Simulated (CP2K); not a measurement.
**CH4B2O (SMILES BB1CO1): AM1**

Aim: the vertical singlet–triplet gap of CH4B2O at AM1, from 2 runs. 

Program for the calculation: CP2K 2026.2.

3 further runs of the same task are left out: 2 that didn't finish, 1 set aside as unsound or not needed.

**1. The structure to begin with**

CH4B2O has 8 atoms, charge 0, and is taken as a singlet. SMILES: `BB1CO1`. The coordinates come from a GFN2-xTB relaxation.

Bond lengths: B1–B2 1.601 Å, B2–C3 1.539 Å, B2–O4 1.330 Å, C3–O4 1.431 Å, B1–H5 1.171 Å, B1–H6 1.171 Å, C3–H7 1.084 Å, C3–H8 1.084 Å. Some angles: B1–B2–C3 150.5°, B1–B2–O4 150.2°, C3–B2–O4 59.3°, B2–C3–O4 53.0°, B2–O4–C3 67.6°, B2–B1–H5 122.2°, B2–B1–H6 122.0°, B2–C3–H7 122.2°, B2–C3–H8 122.3°, O4–C3–H7 113.5°.

**2. Energy and forces at AM1**

File molecule.xyz:

```xyz
8

B     -0.999770     1.248570    -0.325600
B     -0.204800    -0.132770    -0.177230
C      0.971290    -0.947620     0.389410
O     -0.080880    -1.427600    -0.453380
H     -0.755410     2.021690    -1.170440
H     -1.829360     1.572040     0.434770
H      0.953220    -1.371220     1.386850
H      1.945720    -0.963080    -0.084370
```

File calc.inp:

```
&GLOBAL
 PROJECT_NAME calc
 RUN_TYPE ENERGY_FORCE
 PRINT_LEVEL MEDIUM
&END GLOBAL
&FORCE_EVAL
 METHOD Quickstep
 &DFT
  &QS
   METHOD AM1
   EPS_DEFAULT 1.0E-10
   &SE
    &COULOMB
     CUTOFF [angstrom] 50
     RC_RANGE [angstrom] 0
    &END COULOMB
    &EXCHANGE
     CUTOFF [angstrom] 50
     RC_RANGE [angstrom] 0
    &END EXCHANGE
   &END SE
  &END QS
  &POISSON
   PERIODIC NONE
   POISSON_SOLVER ANALYTIC
  &END POISSON
  &SCF
   SCF_GUESS ATOMIC
   EPS_SCF 1.0E-06
   MAX_SCF 50
   &OT
    MINIMIZER CG
    PRECONDITIONER FULL_ALL
   &END OT
   &OUTER_SCF
    EPS_SCF 1.0E-06
    MAX_SCF 10
   &END OUTER_SCF
  &END SCF
  &PRINT
   &MOMENTS
    PERIODIC F
    REFERENCE COM
    MAX_MOMENT 1
   &END MOMENTS
   &MO_CUBES
    NLUMO 5
    NHOMO -1
    WRITE_CUBE F
   &END MO_CUBES
   &HIRSHFELD OFF
   &END HIRSHFELD
  &END PRINT
 &END DFT
 &SUBSYS
  &CELL
   ABC 13.8 13.4 12.6
   PERIODIC NONE
  &END CELL
  &TOPOLOGY
   COORD_FILE_NAME molecule.xyz
   COORD_FILE_FORMAT XYZ
   &CENTER_COORDINATES
   &END CENTER_COORDINATES
  &END TOPOLOGY
 &END SUBSYS
 &PRINT
  &FORCES ON
  &END FORCES
 &END PRINT
&END FORCE_EVAL
```

Command:

```bash
$ OMP_NUM_THREADS=1 cp2k.psmp calc.inp > calc.out
```

Output:

```text
CP2K| version string:                                       CP2K version 2026.2
[...]
 GLOBAL| Method name                                                        CP2K
[...]
 GLOBAL| Run type                                                   ENERGY_FORCE
[...]
                             - Atoms:                                          8
[...]
                             - Spherical basis functions:                     20
[...]
 Number of electrons:                                                         20
[...]
     1 OT CG       0.15E+00    0.0     0.48900837       -18.9810792303 -1.90E+01
[...]
     4 OT CG       0.39E+00    0.0     0.00000059       -23.5337754258 -2.71E-10
  *** SCF run converged in     4 steps ***
  Core-core repulsion energy [eV]:                           1050.69406654473164
  Core Hamiltonian energy [eV]:                             -1000.72953206889019
  Two-electron integral energy [eV]:                        -1380.70226236415397
  Electronic energy [eV]:                                   -1691.08066325096706
  Total energy [eV]:                                         -640.38659670623565
  Atomic reference energy [eV]:                               640.73520814450808
  Heat of formation [kcal/mol]:                                 8.03917138397193
[...]
 SE_DIPOLE| Moment [Debye]          0.21829263      -1.67693263      -0.31823656
 SE_DIPOLE| Derivative [a.u.]       0.00000000       0.00000000       0.00000000
 *** WARNING in qs_scf_post_se.F:140 :: Printing of MO cube files not ***
 *** implemented for Semi-Empirical method.                           ***
 ENERGY| Total FORCE_EVAL ( QS ) energy [hartree]            -23.533775425842371
 FORCES| Atomic forces [hartree/bohr]
 FORCES|   Atom     x               y               z               |f|
 FORCES|      1  9.37063827E-03 -2.25773290E-02 -4.25170215E-05   2.44447633E-02
 FORCES|      2 -1.18258768E-02  4.33074542E-02  4.14591075E-03   4.50840940E-02
 FORCES|      3  2.02588932E-02  1.60968469E-02  1.82364882E-02   3.16559748E-02
 FORCES|      4 -3.09961221E-02 -2.94055113E-02 -2.90804301E-02   5.16828317E-02
 FORCES|      5  9.89570075E-03  1.94904281E-03 -1.26204276E-02   1.61554589E-02
 FORCES|      6 -7.54629934E-03 -5.23378694E-03  1.33290893E-02   1.61865308E-02
 FORCES|      7 -7.48118789E-04 -4.59310207E-03  1.21275100E-02   1.29897178E-02
 FORCES|      8  1.15911848E-02  4.56385351E-04 -6.09562355E-03   1.31042160E-02
 FORCES| Sum     4.16333634E-17  1.28369537E-16  2.67147415E-16
 FORCES| Total atomic force                                       2.99298875E-16
[...]
```

Run time: 1.1 s. Hardware: 1 thread of Arm Neoverse N1, shared host; peak memory 0.14 GiB.

**3. The triplet, same level**

molecule.xyz is that of step 2.

File gas.inp:

```
&GLOBAL
    PROJECT_NAME gas
    RUN_TYPE ENERGY_FORCE
    PRINT_LEVEL MEDIUM
&END GLOBAL

&FORCE_EVAL
    METHOD QS
    &DFT
        MULTIPLICITY 3
        UNRESTRICTED_KOHN_SHAM T
        ! Quickstep
        &QS
            METHOD AM1
            EPS_DEFAULT 1.0E-10
            &SE
                &COULOMB
                    CUTOFF [angstrom] 50
                    RC_RANGE [angstrom] 0
                &END COULOMB
                &EXCHANGE
                    CUTOFF [angstrom] 50
                    RC_RANGE [angstrom] 0
                &END EXCHANGE
            &END SE
        &END QS
        &POISSON
            PERIODIC NONE
            POISSON_SOLVER ANALYTIC
        &END POISSON
        &SCF
            SCF_GUESS ATOMIC
            EPS_SCF 1.0E-06
            MAX_SCF 30
            &OT
                MINIMIZER DIIS
                PRECONDITIONER FULL_SINGLE_INVERSE
            &END OT
            &OUTER_SCF
                EPS_SCF 1.0E-06
                MAX_SCF 8
            &END OUTER_SCF
        &END SCF
        &PRINT
            &MOMENTS
                PERIODIC F
                REFERENCE COM
                MAX_MOMENT 1
            &END MOMENTS
            &MO_CUBES
                NLUMO 3
                NHOMO -1
                WRITE_CUBE F
            &END MO_CUBES
            &HIRSHFELD OFF
            &END HIRSHFELD
        &END PRINT
    &END DFT
    ! structure
    &SUBSYS
        &CELL
            ABC 13.8 13.4 12.6
            PERIODIC NONE
        &END CELL
        &TOPOLOGY
            COORD_FILE_NAME molecule.xyz
            COORD_FILE_FORMAT XYZ
            &CENTER_COORDINATES
            &END CENTER_COORDINATES
        &END TOPOLOGY
    &END SUBSYS
    ! extra output
    &PRINT
        &FORCES ON
        &END FORCES
    &END PRINT
&END FORCE_EVAL
```

Command:

```bash
$ OMP_NUM_THREADS=1 cp2k.psmp -i gas.inp > gas.out 2>&1
```

Output:

```text
CP2K| version string:                                       CP2K version 2026.2
[...]
 GLOBAL| Method name                                                        CP2K
[...]
 GLOBAL| Run type                                                   ENERGY_FORCE
[...]
                             - Atoms:                                          8
[...]
                             - Spherical basis functions:                     20
[...]
 Number of electrons:                                                         11
[...]
     1 OT DIIS     0.80E-01    0.0     0.18576600       -18.8452151411 -1.88E+01
[...]
    25 OT DIIS     0.80E-01    0.0     0.00000076       -23.3954434238 -4.59E-10
  *** SCF run converged in    25 steps ***
  Core-core repulsion energy [eV]:                           1050.69406654473164
  Core Hamiltonian energy [eV]:                              -994.14623714917752
  Two-electron integral energy [eV]:                        -1386.34044178845488
  Electronic energy [eV]:                                   -1687.31645804340496
  Total energy [eV]:                                         -636.62239149867344
  Atomic reference energy [eV]:                               640.73520814450808
  Heat of formation [kcal/mol]:                                94.84381249955811
[...]
 SE_DIPOLE| Moment [Debye]         -1.56073809       0.77040098      -0.83784526
 SE_DIPOLE| Derivative [a.u.]       0.00000000       0.00000000       0.00000000
 *** WARNING in qs_scf_post_se.F:140 :: Printing of MO cube files not ***
 *** implemented for Semi-Empirical method.                           ***
 ENERGY| Total FORCE_EVAL ( QS ) energy [hartree]            -23.395443423905313
 FORCES| Atomic forces [hartree/bohr]
 FORCES|   Atom     x               y               z               |f|
 FORCES|      1 -1.04195261E-02 -2.55192772E-02 -1.40132603E-02   3.09220229E-02
 FORCES|      2 -1.12826152E-01  9.89393083E-02 -4.88471107E-02   1.57812444E-01
 FORCES|      3  9.90246264E-02 -1.14641115E-01  3.51347365E-02   1.55508558E-01
 FORCES|      4  8.16053057E-03  1.40722094E-02  9.43091419E-03   1.88032837E-02
 FORCES|      5  1.29043813E-02  9.60511191E-03 -9.46737115E-03   1.86658069E-02
 FORCES|      6 -5.41551349E-03  2.09306449E-03  1.78188762E-02   1.87408925E-02
 FORCES|      7 -4.13535668E-03  4.28183703E-03  1.74237359E-02   1.84125467E-02
 FORCES|      8  1.27070098E-02  1.11688607E-02 -7.48052062E-03   1.84978306E-02
 FORCES| Sum    -5.13478149E-16  3.12250226E-17  2.35922393E-16
 FORCES| Total atomic force                                       5.65945392E-16
[...]
```

Wall time 2.9 s (1 thread of Arm Neoverse N1, shared host); peak memory 0.14 GiB.

**4. Results**

Level: AM1.

| quantity | value |
| --- | --- |
| singlet: total energy | -23.53378 Eh |
| singlet: dipole moment | 1.72 D |
| singlet: heat of formation at this unrelaxed shape | 8.0 kcal/mol |
| singlet: largest force on an atom | 2.658 eV/Å |
| triplet: total energy | -23.39544 Eh |
| triplet: dipole moment | 1.93 D |
| triplet: heat of formation at this unrelaxed shape | 94.8 kcal/mol |
| triplet: largest force on an atom | 8.115 eV/Å |
| vertical energy of the triplet above the singlet | 3.764 eV |

At this shape the triplet lies 3.76 eV (363 kJ/mol) above the singlet. The largest force (singlet) is 2.66 eV/Å: the shape isn't a stationary point for this species at this level.
